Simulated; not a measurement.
# CH7NSn: a reaction over two bond lengths

Aim: map the energy of CH₇NSn over two coordinates, and find its wells, ridges and stiffness.

The runs use an electronic-structure code; RKS PBE-D4/def2-SVP.

**1. Reference run: CH7NSn, relaxed**

Contents of input.yaml:

```yaml
crystal:
  periodic: [false, false, false]
  atoms:
    - { symbol: Sn, position_ang: [-1.080168, -0.031912, 0.804229] }
    - { symbol: C, position_ang: [1.284498, -0.04058, -0.022245] }
    - { symbol: "N", position_ang: [-1.083113, -0.311125, -1.260693] }
    - { symbol: H, position_ang: [0.186853, -0.059182, -0.889965] }
    - { symbol: H, position_ang: [-1.32681, 1.474714, 1.644309] }
    - { symbol: H, position_ang: [-1.494973, -1.394909, 1.794808] }
    - { symbol: H, position_ang: [1.546876, 0.893543, -0.561862] }
    - { symbol: H, position_ang: [1.523432, -0.948441, -0.615858] }
    - { symbol: H, position_ang: [1.965577, -0.073291, 0.860008] }
    - { symbol: H, position_ang: [-1.52217, 0.491083, -1.752731] }
basis:
  gaussian: { orbitals: def2-SVP }
hamiltonian:
  xc: pbe
  dispersion: d4
output:
  forces: true
relax:
  f_tol: 0.02
  max_steps: 120
  constraints: [{ distance: [1, 3] }, { distance: [0, 1] }, { distance: [2, 3] }]
  escape_saddle: false
```

Started as:

```console
> dft run input.yaml --threads 1 --pin off --max-ram 2560MiB --backend cpu --events-out ev --progress --plain --runs-dir out
```

Output (excerpt; [...] marks lines left out):

```text
Warning: RAYON_NUM_THREADS=1 ignored (pool sized by the plan → 1); use --threads N
[...]
Functional definition: PBE
[...]
1027 factors; their error is unknown
[...]
mean field -8463.23245514 eV, -311.0180561414 hartree, gradient 4.8e-5 eV, S^2 0.000000; 0 other end points of the search recorded, 0 dependent functions left out
[...]
reference -8463.23249470 eV, -311.0180575950 hartree; 21, 21 occupied and 68, 68 virtual orbitals, 1027 factors
relax step   1: F+E_penalty+E_count = -8463.40296444 eV  Δ(F+E_penalty+E_count) = +0.000e0 eV  max|allowed force component| = 1.911e-2 eV/Å  Δτ_max = 0.0000 Å  (28 SCF iters, accepted)
  distance C 1 - H 3 held at 1.399324 Å   reaction = -2.4831e0 eV/Å
  distance Sn 0 - C 1 held at 2.504951 Å   reaction = +1.3865e0 eV/Å
  distance N 2 - H 3 held at 1.346747 Å   reaction = +2.0367e0 eV/Å
Total energy: -8463.40300399 eV, -311.0243236961 hartree
Atom 0 at    -1.080168    -0.031912     0.804229 Å, force     1.301961     0.003639    -0.438877 eV/Å
Atom 1 at     1.284498    -0.040580    -0.022245 Å, force     0.627892     0.018697     2.004356 eV/Å
Atom 2 at    -1.083113    -0.311125    -1.260693 Å, force     1.926404     0.373253     0.546062 eV/Å
Atom 3 at     0.186853    -0.059182    -0.889965 Å, force    -3.868336    -0.403099    -2.107855 eV/Å
Atom 4 at    -1.326810     1.474714     1.644309 Å, force    -0.000583     0.001831     0.001372 eV/Å
Atom 5 at    -1.494973    -1.394909     1.794808 Å, force    -0.001487    -0.002256     0.003058 eV/Å
Atom 6 at     1.546876     0.893543    -0.561862 Å, force    -0.003262     0.000720    -0.010564 eV/Å
Atom 7 at     1.523432    -0.948441    -0.615858 Å, force     0.011362     0.014698     0.002784 eV/Å
Atom 8 at     1.965577    -0.073291     0.860008 Å, force    -0.000621    -0.006574    -0.005505 eV/Å
Atom 9 at    -1.522170     0.491083    -1.752731 Å, force     0.006671    -0.000908     0.005167 eV/Å
Dipole moment:     0.035725     0.273461     0.285034 e Å
```

Run time: 2.6 s. Hardware: 1 thread of Arm Neoverse V1, shared host; peak memory 0.12 GiB.

**2. The grid**

- distance C2–H4 (bond that forms): 13 values from 0.963 to 2.163 Å
- distance Sn1–C2 (bond that breaks): 13 values from 1.935 to 3.135 Å

Relaxed at each point: all other coordinates. Energies count from a guessed transition structure relaxed with its forming and breaking bonds held. Points are written as (first, second).

Of the runs on the grid, 3 are shown in the steps below; the others differ only in the two coordinates.

**3. Grid point (1.267 Å, 1.935 Å)**

Contents of input.yaml:

```yaml
crystal:
  periodic: [false, false, false]
  atoms:
    - { symbol: Sn, position_ang: [-0.783988, -0.040446, 0.810826] }
    - { symbol: C, position_ang: [0.994554, -0.045764, 0.048603] }
    - { symbol: "N", position_ang: [-0.91001, -0.279874, -1.276456] }
    - { symbol: H, position_ang: [0.191598, -0.082197, -0.930797] }
    - { symbol: H, position_ang: [-1.229315, 1.454843, 1.564515] }
    - { symbol: H, position_ang: [-1.303085, -1.391923, 1.748266] }
    - { symbol: H, position_ang: [1.271696, 0.88118, -0.493556] }
    - { symbol: H, position_ang: [1.255612, -0.969112, -0.507618] }
    - { symbol: H, position_ang: [1.83198, -0.058842, 0.805882] }
    - { symbol: H, position_ang: [-1.319036, 0.532036, -1.769664] }
basis:
  gaussian: { orbitals: def2-SVP }
hamiltonian:
  xc: pbe
  dispersion: d4
output:
  forces: true
relax:
  f_tol: 0.02
  max_steps: 50
  escape_saddle: false
  constraints: [{ distance: [1, 3] }, { distance: [0, 1] }]
scf:
  lower_state_search: "off"
```

Started as:

```console
> dft run input.yaml --threads 1 --pin off --max-ram 2560MiB --backend cpu --events-out ev --progress --plain --runs-dir out
```

Output (excerpt; [...] marks lines left out):

```text
Warning: RAYON_NUM_THREADS=1 ignored (pool sized by the plan → 1); use --threads N
[...]
[... 1 set-up line as earlier in the session ...]
[...]
1027 factors; their error is unknown
[...]
mean field -8462.48668662 eV, -310.9906496537 hartree, gradient 2.6e-6 eV, S^2 0.000000; 0 other end points of the search recorded, 0 dependent functions left out
[...]
reference -8462.48672571 eV, -310.9906510905 hartree; 21, 21 occupied and 68, 68 virtual orbitals, 1027 factors
relax step   1: F+E_penalty+E_count = -8462.66631975 eV  Δ(F+E_penalty+E_count) = +0.000e0 eV  max|allowed force component| = 3.017e-1 eV/Å  Δτ_max = 0.0000 Å  (18 SCF iters, accepted)
[...]
relax step   3: F+E_penalty+E_count = -8462.67056559 eV  Δ(F+E_penalty+E_count) = -7.444e-4 eV  max|allowed force component| = 3.102e-2 eV/Å  Δτ_max = 0.0054 Å  (22 SCF iters, accepted)
[...]
Atom 1 at     0.986010    -0.043706     0.047862 Å, force     9.313107     0.215317     3.015374 eV/Å
Atom 2 at    -0.903841    -0.283559    -1.283169 Å, force    -0.006277    -0.005656     0.000879 eV/Å
Atom 3 at     0.179447    -0.084145    -0.928412 Å, force    -4.262091    -0.214762    -5.161277 eV/Å
Atom 4 at    -1.214559     1.453757     1.570769 Å, force     0.000174     0.003543     0.000122 eV/Å
Atom 5 at    -1.300185    -1.391331     1.757100 Å, force     0.000152    -0.001705     0.000636 eV/Å
Atom 6 at     1.273348     0.881048    -0.494752 Å, force    -0.000520    -0.000105     0.001593 eV/Å
Atom 7 at     1.261426    -0.961556    -0.513047 Å, force    -0.002158     0.001009     0.001937 eV/Å
Atom 8 at     1.825248    -0.059047     0.812635 Å, force    -0.003893     0.000493    -0.000192 eV/Å
Atom 9 at    -1.312299     0.531838    -1.774277 Å, force     0.000445     0.006113    -0.005220 eV/Å
Dipole moment:     0.323894     0.276901     0.229461 e Å
Checks for a lower state left out: stability, starts, cluster_reference, orbital_swaps, neighbouring_geometries, increment
```

Run time: 8 s. Hardware: 1 thread of Arm Neoverse V1, shared host; peak memory 0.12 GiB.

Along the way:

```tsv
step	energy from step 1 (eV)	largest force component (eV/Å)
1	0.0000	0.3017
2	-0.0035	0.1154
3	-0.0042	0.0310
4	-0.0043	0.0063
```

Close pairs (by a distance rule), those that changed most:

```tsv
bond	before (Å)	after (Å)	change (Å)
N3–H4	1.171	1.157	-0.014
Sn1–H4	1.997	1.989	-0.008
C2–H9	1.129	1.136	+0.006
N3–H10	1.034	1.036	+0.002
C2–H8	1.109	1.110	+0.001
Sn1–H6	1.725	1.726	+0.001
C2–H7	1.109	1.110	+0.001
Sn1–H5	1.733	1.733	+0.000
```

That is 71 kJ/mol from the zero.

**4. Grid point (2.163 Å, 2.147 Å)**

Contents of input.yaml:

```yaml
crystal:
  periodic: [false, false, false]
  atoms:
    - { symbol: Sn, position_ang: [-0.755524, -0.017467, 0.805987] }
    - { symbol: C, position_ang: [1.305061, -0.055526, 0.204198] }
    - { symbol: "N", position_ang: [-1.100053, -0.263006, -1.232793] }
    - { symbol: H, position_ang: [-0.114076, -0.021132, -1.427806] }
    - { symbol: H, position_ang: [-1.313323, 1.463998, 1.520786] }
    - { symbol: H, position_ang: [-1.37626, -1.359741, 1.698372] }
    - { symbol: H, position_ang: [1.513596, 0.86261, -0.379032] }
    - { symbol: H, position_ang: [1.433365, -0.925175, -0.469007] }
    - { symbol: H, position_ang: [2.095216, -0.127876, 0.975774] }
    - { symbol: H, position_ang: [-1.688002, 0.44322, -1.696481] }
basis:
  gaussian: { orbitals: def2-SVP }
hamiltonian:
  xc: pbe
  dispersion: d4
output:
  forces: true
relax:
  f_tol: 0.02
  max_steps: 50
  escape_saddle: false
  constraints: [{ distance: [1, 3] }, { distance: [0, 1] }]
scf:
  lower_state_search: "off"
```

Started as:

```console
> dft run input.yaml --threads 1 --pin off --max-ram 2560MiB --backend cpu --events-out ev --progress --plain --runs-dir out
```

Output (excerpt; [...] marks lines left out):

```text
Warning: RAYON_NUM_THREADS=1 ignored (pool sized by the plan → 1); use --threads N
[...]
[... 1 set-up line as earlier in the session ...]
[...]
1027 factors; their error is unknown
[...]
mean field -8465.73960404 eV, -311.1101921641 hartree, gradient 8.5e-7 eV, S^2 0.000000; 0 other end points of the search recorded, 0 dependent functions left out
[...]
reference -8465.73964431 eV, -311.1101936441 hartree; 21, 21 occupied and 68, 68 virtual orbitals, 1027 factors
relax step   1: F+E_penalty+E_count = -8465.91246832 eV  Δ(F+E_penalty+E_count) = +0.000e0 eV  max|allowed force component| = 1.757e-1 eV/Å  Δτ_max = 0.0000 Å  (19 SCF iters, accepted)
[...]
relax step   3: F+E_penalty+E_count = -8465.92104613 eV  Δ(F+E_penalty+E_count) = -2.729e-3 eV  max|allowed force component| = 3.412e-2 eV/Å  Δτ_max = 0.0190 Å  (20 SCF iters, accepted)
[...]
Atom 1 at     1.300814    -0.054659     0.201518 Å, force     0.895028    -0.020508     0.716538 eV/Å
Atom 2 at    -1.097918    -0.265347    -1.243370 Å, force    -0.002702    -0.002964    -0.003071 eV/Å
Atom 3 at    -0.106755    -0.023108    -1.440530 Å, force    -0.668651     0.022660    -0.776791 eV/Å
Atom 4 at    -1.277911     1.474702     1.517971 Å, force     0.001364     0.002820    -0.000542 eV/Å
Atom 5 at    -1.342258    -1.370233     1.701339 Å, force     0.001775    -0.004091     0.000347 eV/Å
Atom 6 at     1.496692     0.874489    -0.369632 Å, force    -0.008479    -0.001643     0.005414 eV/Å
Atom 7 at     1.414948    -0.930038    -0.467703 Å, force    -0.005708    -0.000849     0.005378 eV/Å
Atom 8 at     2.064984    -0.130654     1.000244 Å, force    -0.004623    -0.001332    -0.000799 eV/Å
Atom 9 at    -1.690994     0.443202    -1.696956 Å, force     0.000316    -0.004487     0.005690 eV/Å
Dipole moment:     0.158191     0.259642     0.077771 e Å
Checks for a lower state left out: stability, starts, cluster_reference, orbital_swaps, neighbouring_geometries, increment
```

Run time: 8.1 s. Hardware: 1 thread of Arm Neoverse V1, shared host; peak memory 0.12 GiB.

Energy on the map's scale: −243 kJ/mol.

(Part 1 of 2 ends here.)
